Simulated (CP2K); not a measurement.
# C2H4SSi (SMILES [SiH3]C1=CS1): AM1

Aim: the energy difference between two shapes of C2H4SSi at AM1, from 2 runs. 

The calculation is run with CP2K 2026.2.

1 further run of the same task is left out (it didn't finish).

## 1. The molecule

The species is C2H4SSi (8 atoms), meant as a singlet with charge 0. SMILES: `[SiH3]C1=CS1`. The shape is that of a GFN2-xTB optimisation.

Bond lengths: Si1–C2 1.859 Å, C2–C3 1.289 Å, C2–S4 1.921 Å, C3–S4 1.786 Å, Si1–H5 1.463 Å, Si1–H6 1.462 Å, Si1–H7 1.461 Å, C3–H8 1.064 Å. Some angles: Si1–C2–C3 162.3°, Si1–C2–S4 133.6°, C3–C2–S4 64.1°, C2–C3–S4 75.4°, C2–S4–C3 40.5°, C2–Si1–H5 104.7°, C2–Si1–H6 107.8°, C2–Si1–H7 107.8°, C2–C3–H8 150.2°, S4–C3–H8 134.4°.

## 2. Energy and gradient at AM1

job.inp

```
&global
 project_name job
 run_type ENERGY_FORCE
 print_level MEDIUM
&end global

&force_eval
 method QUICKSTEP
 &dft
  &qs
   method AM1
   eps_default 1.0E-10
   &se
    &coulomb
     cutoff [angstrom] 50
     rc_range [angstrom] 0
    &end coulomb
    &exchange
     cutoff [angstrom] 50
     rc_range [angstrom] 0
    &end exchange
   &end se
  &end qs
  &poisson
   periodic NONE
   poisson_solver ANALYTIC
  &end poisson
  &scf
   scf_guess ATOMIC
   eps_scf 1.0E-06
   max_scf 40
   &ot
    minimizer DIIS
    preconditioner FULL_ALL
   &end ot
   &outer_scf
    eps_scf 1.0E-06
    max_scf 5
   &end outer_scf
  &end scf
  &print
   &moments
    periodic F
    reference COM
    max_moment 1
   &end moments
   &mo_cubes
    nlumo 5
    nhomo -1
    write_cube F
   &end mo_cubes
   &hirshfeld OFF
   &end hirshfeld
  &end print
 &end dft
 &subsys
  &cell
   abc 14.4 16.7 14.8
   periodic NONE
  &end cell
  &coord
   Si     0.040160     1.281750    -0.366560
   C      0.011660    -0.498250     0.167740
   C     -0.301840    -1.743810     0.272270
   S      1.038780    -1.518250     1.430910
   H     -1.023610     1.385940    -1.366080
   H     -0.222370     2.106910     0.810850
   H      1.359740     1.558570    -0.930510
   H     -0.902530    -2.572860    -0.018630
  &end coord
  &topology
   &center_coordinates
   &end center_coordinates
  &end topology
 &end subsys
 &print
  &forces ON
  &end forces
 &end print
&end force_eval
```

Started as:

```
$ OMP_NUM_THREADS=1 cp2k.psmp job.inp > job.out
```

Standard output:

```text
CP2K| version string:                                       CP2K version 2026.2
[...]
 GLOBAL| Method name                                                        CP2K
[...]
 GLOBAL| Run type                                                   ENERGY_FORCE
[...]
                             - Atoms:                                          8
[...]
                             - Spherical basis functions:                     20
[...]
 Number of electrons:                                                         22
[...]
     1 OT DIIS     0.15E+00    0.0     0.26335729       -18.5785925678 -1.86E+01
[...]
     5 OT DIIS     0.15E+00    0.0     0.00000046       -21.5320076190 -1.07E-10
  *** SCF run converged in     5 steps ***
  Core-core repulsion energy [eV]:                           1116.87571824240422
  Core Hamiltonian energy [eV]:                              -898.90355458545605
  Two-electron integral energy [eV]:                        -1607.77577636036972
  Electronic energy [eV]:                                   -1702.79144276564102
  Total energy [eV]:                                         -585.91572452323669
  Atomic reference energy [eV]:                               589.38925007243870
  Heat of formation [kcal/mol]:                                80.10140841911749
[...]
 SE_DIPOLE| Moment [Debye]          1.64772427      -1.00671614       1.82925714
 SE_DIPOLE| Derivative [a.u.]       0.00000000       0.00000000       0.00000000
 *** WARNING in qs_scf_post_se.F:140 :: Printing of MO cube files not ***
 *** implemented for Semi-Empirical method.                           ***
 ENERGY| Total FORCE_EVAL ( QS ) energy [hartree]            -21.532007619028253
 FORCES| Atomic forces [hartree/bohr]
 FORCES|   Atom     x               y               z               |f|
 FORCES|      1 -3.81250845E-03 -4.28860332E-02  1.00307328E-02   4.42081742E-02
 FORCES|      2  1.47080994E-02  5.31768207E-02 -3.23979241E-03   5.52684241E-02
 FORCES|      3  5.08004466E-03 -1.58796129E-02  9.59118141E-03   1.92343370E-02
 FORCES|      4 -9.21526989E-03  4.66818013E-03 -9.90851756E-03   1.43140429E-02
 FORCES|      5  1.76475540E-03  3.68569996E-03  4.47984498E-04   4.11089236E-03
 FORCES|      6  6.46746129E-06  3.81917612E-04 -2.06167035E-03   2.09675643E-03
 FORCES|      7 -1.81021883E-03  1.02815797E-03 -4.31688396E-05   2.08227389E-03
 FORCES|      8 -6.72136974E-03 -4.17513035E-03 -4.81674960E-03   9.26334720E-03
 FORCES| Sum    -1.11022302E-16  4.71844785E-16 -8.32667268E-17
 FORCES| Total atomic force                                       4.91830053E-16
[...]
```

Wall time 1.1 s (1 thread of Intel Xeon 6975P-C (Granite Rapids), shared host); peak memory 0.19 GiB.

## 3. The distorted shape

molecule.inp

```
&FORCE_EVAL
 METHOD QUICKSTEP
 &DFT
  &QS
   METHOD AM1
   EPS_DEFAULT 1.0E-10
   &SE
    &COULOMB
     CUTOFF [angstrom] 50
     RC_RANGE [angstrom] 0
    &END COULOMB
    &EXCHANGE
     CUTOFF [angstrom] 50
     RC_RANGE [angstrom] 0
    &END EXCHANGE
   &END SE
  &END QS
  &POISSON
   PERIODIC NONE
   POISSON_SOLVER ANALYTIC
  &END POISSON
  &SCF
   SCF_GUESS ATOMIC
   EPS_SCF 1.0E-06
   MAX_SCF 40
   &OT
    MINIMIZER DIIS
    PRECONDITIONER FULL_ALL
   &END OT
   &OUTER_SCF
    EPS_SCF 1.0E-06
    MAX_SCF 5
   &END OUTER_SCF
  &END SCF
  &PRINT
   &MOMENTS
    PERIODIC F
    REFERENCE COM
    MAX_MOMENT 1
   &END MOMENTS
   &MO_CUBES
    NLUMO 5
    NHOMO -1
    WRITE_CUBE F
   &END MO_CUBES
   &HIRSHFELD OFF
   &END HIRSHFELD
  &END PRINT
 &END DFT
 &SUBSYS
  &CELL
   ABC 14.3 16.6 14.8
   PERIODIC NONE
  &END CELL
  &COORD
   Si     0.024196     1.276732    -0.403748
   C      0.008269    -0.483239     0.148056
   C     -0.290851    -1.717711     0.296831
   S      1.058133    -1.513745     1.407747
   H     -1.000370     1.396777    -1.370200
   H     -0.211902     2.085145     0.772347
   H      1.307992     1.551533    -0.977351
   H     -0.894841    -2.543481    -0.033102
  &END COORD
  &TOPOLOGY
   &CENTER_COORDINATES
   &END CENTER_COORDINATES
  &END TOPOLOGY
 &END SUBSYS
 &PRINT
  &FORCES ON
  &END FORCES
 &END PRINT
&END FORCE_EVAL

&GLOBAL
 PROJECT molecule
 RUN_TYPE ENERGY_FORCE
 PRINT_LEVEL MEDIUM
&END GLOBAL
```

Started as:

```
$ OMP_NUM_THREADS=1 cp2k.psmp molecule.inp > molecule.out
```

Standard output:

```text
CP2K| version string:                                       CP2K version 2026.2
[...]
 GLOBAL| Method name                                                        CP2K
[...]
 GLOBAL| Run type                                                   ENERGY_FORCE
[...]
                             - Atoms:                                          8
[...]
                             - Spherical basis functions:                     20
[...]
 Number of electrons:                                                         22
[...]
     1 OT DIIS     0.15E+00    0.0     0.26411077       -18.5713991884 -1.86E+01
[...]
     5 OT DIIS     0.15E+00    0.0     0.00000057       -21.5315863722 -1.59E-10
  *** SCF run converged in     5 steps ***
  Core-core repulsion energy [eV]:                           1122.39817252916851
  Core Hamiltonian energy [eV]:                              -898.50620562730899
  Two-electron integral energy [eV]:                        -1619.59245743309566
  Electronic energy [eV]:                                   -1708.30243434385693
  Total energy [eV]:                                         -585.90426181468843
  Atomic reference energy [eV]:                               589.38925007243870
  Heat of formation [kcal/mol]:                                80.36574477881925
[...]
 SE_DIPOLE| Moment [Debye]          1.64653043      -0.94311204       1.79090828
 SE_DIPOLE| Derivative [a.u.]       0.00000000       0.00000000       0.00000000
 *** WARNING in qs_scf_post_se.F:140 :: Printing of MO cube files not ***
 *** implemented for Semi-Empirical method.                           ***
 ENERGY| Total FORCE_EVAL ( QS ) energy [hartree]            -21.531586372231573
 FORCES| Atomic forces [hartree/bohr]
 FORCES|   Atom     x               y               z               |f|
 FORCES|      1  2.38482257E-03 -4.62018525E-02  2.21925511E-02   5.13108944E-02
 FORCES|      2  1.79665135E-02  6.90120052E-02 -5.41260767E-03   7.15174719E-02
 FORCES|      3 -5.66862623E-03 -3.99032098E-02  1.84074605E-03   4.03458526E-02
 FORCES|      4 -5.49441911E-03  5.40398022E-03 -5.37999873E-03   9.39872491E-03
 FORCES|      5 -1.26295129E-02  4.56862398E-03 -1.17030983E-02   1.78140234E-02
 FORCES|      6 -1.17879933E-03  4.21970492E-03  2.35945980E-03   4.97619614E-03
 FORCES|      7  8.46143050E-03  2.95088230E-03 -3.82553676E-03   9.74362581E-03
 FORCES|      8 -3.84140908E-03 -5.01342723E-05 -7.15155350E-05   3.84240180E-03
 FORCES| Sum    -4.30211422E-16  7.21644966E-16  1.94289029E-16
 FORCES| Total atomic force                                       8.62323345E-16
[...]
```

Wall time 1.1 s (1 thread of Intel Xeon 6975P-C (Granite Rapids), shared host); peak memory 0.18 GiB.

## 4. What came out

Level: AM1.

| quantity | value |
| --- | --- |
| first shape: total energy | -21.53201 Eh |
| first shape: dipole moment | 2.66 D |
| first shape: heat of formation at this unrelaxed shape | 80.1 kcal/mol |
| first shape: largest force on an atom | 2.842 eV/Å |
| distorted shape: total energy | -21.53159 Eh |
| distorted shape: dipole moment | 2.61 D |
| distorted shape: heat of formation at this unrelaxed shape | 80.4 kcal/mol |
| distorted shape: largest force on an atom | 3.678 eV/Å |
| energy change with the atoms displaced | 0.011 eV |

What this shows: With the atoms displaced the energy rises by 0.01 eV (0.3 kcal/mol). The first shape isn't relaxed at this level, so the change isn't measured from a minimum. The largest force (first shape) is 2.84 eV/Å: the shape isn't a stationary point for this species at this level.
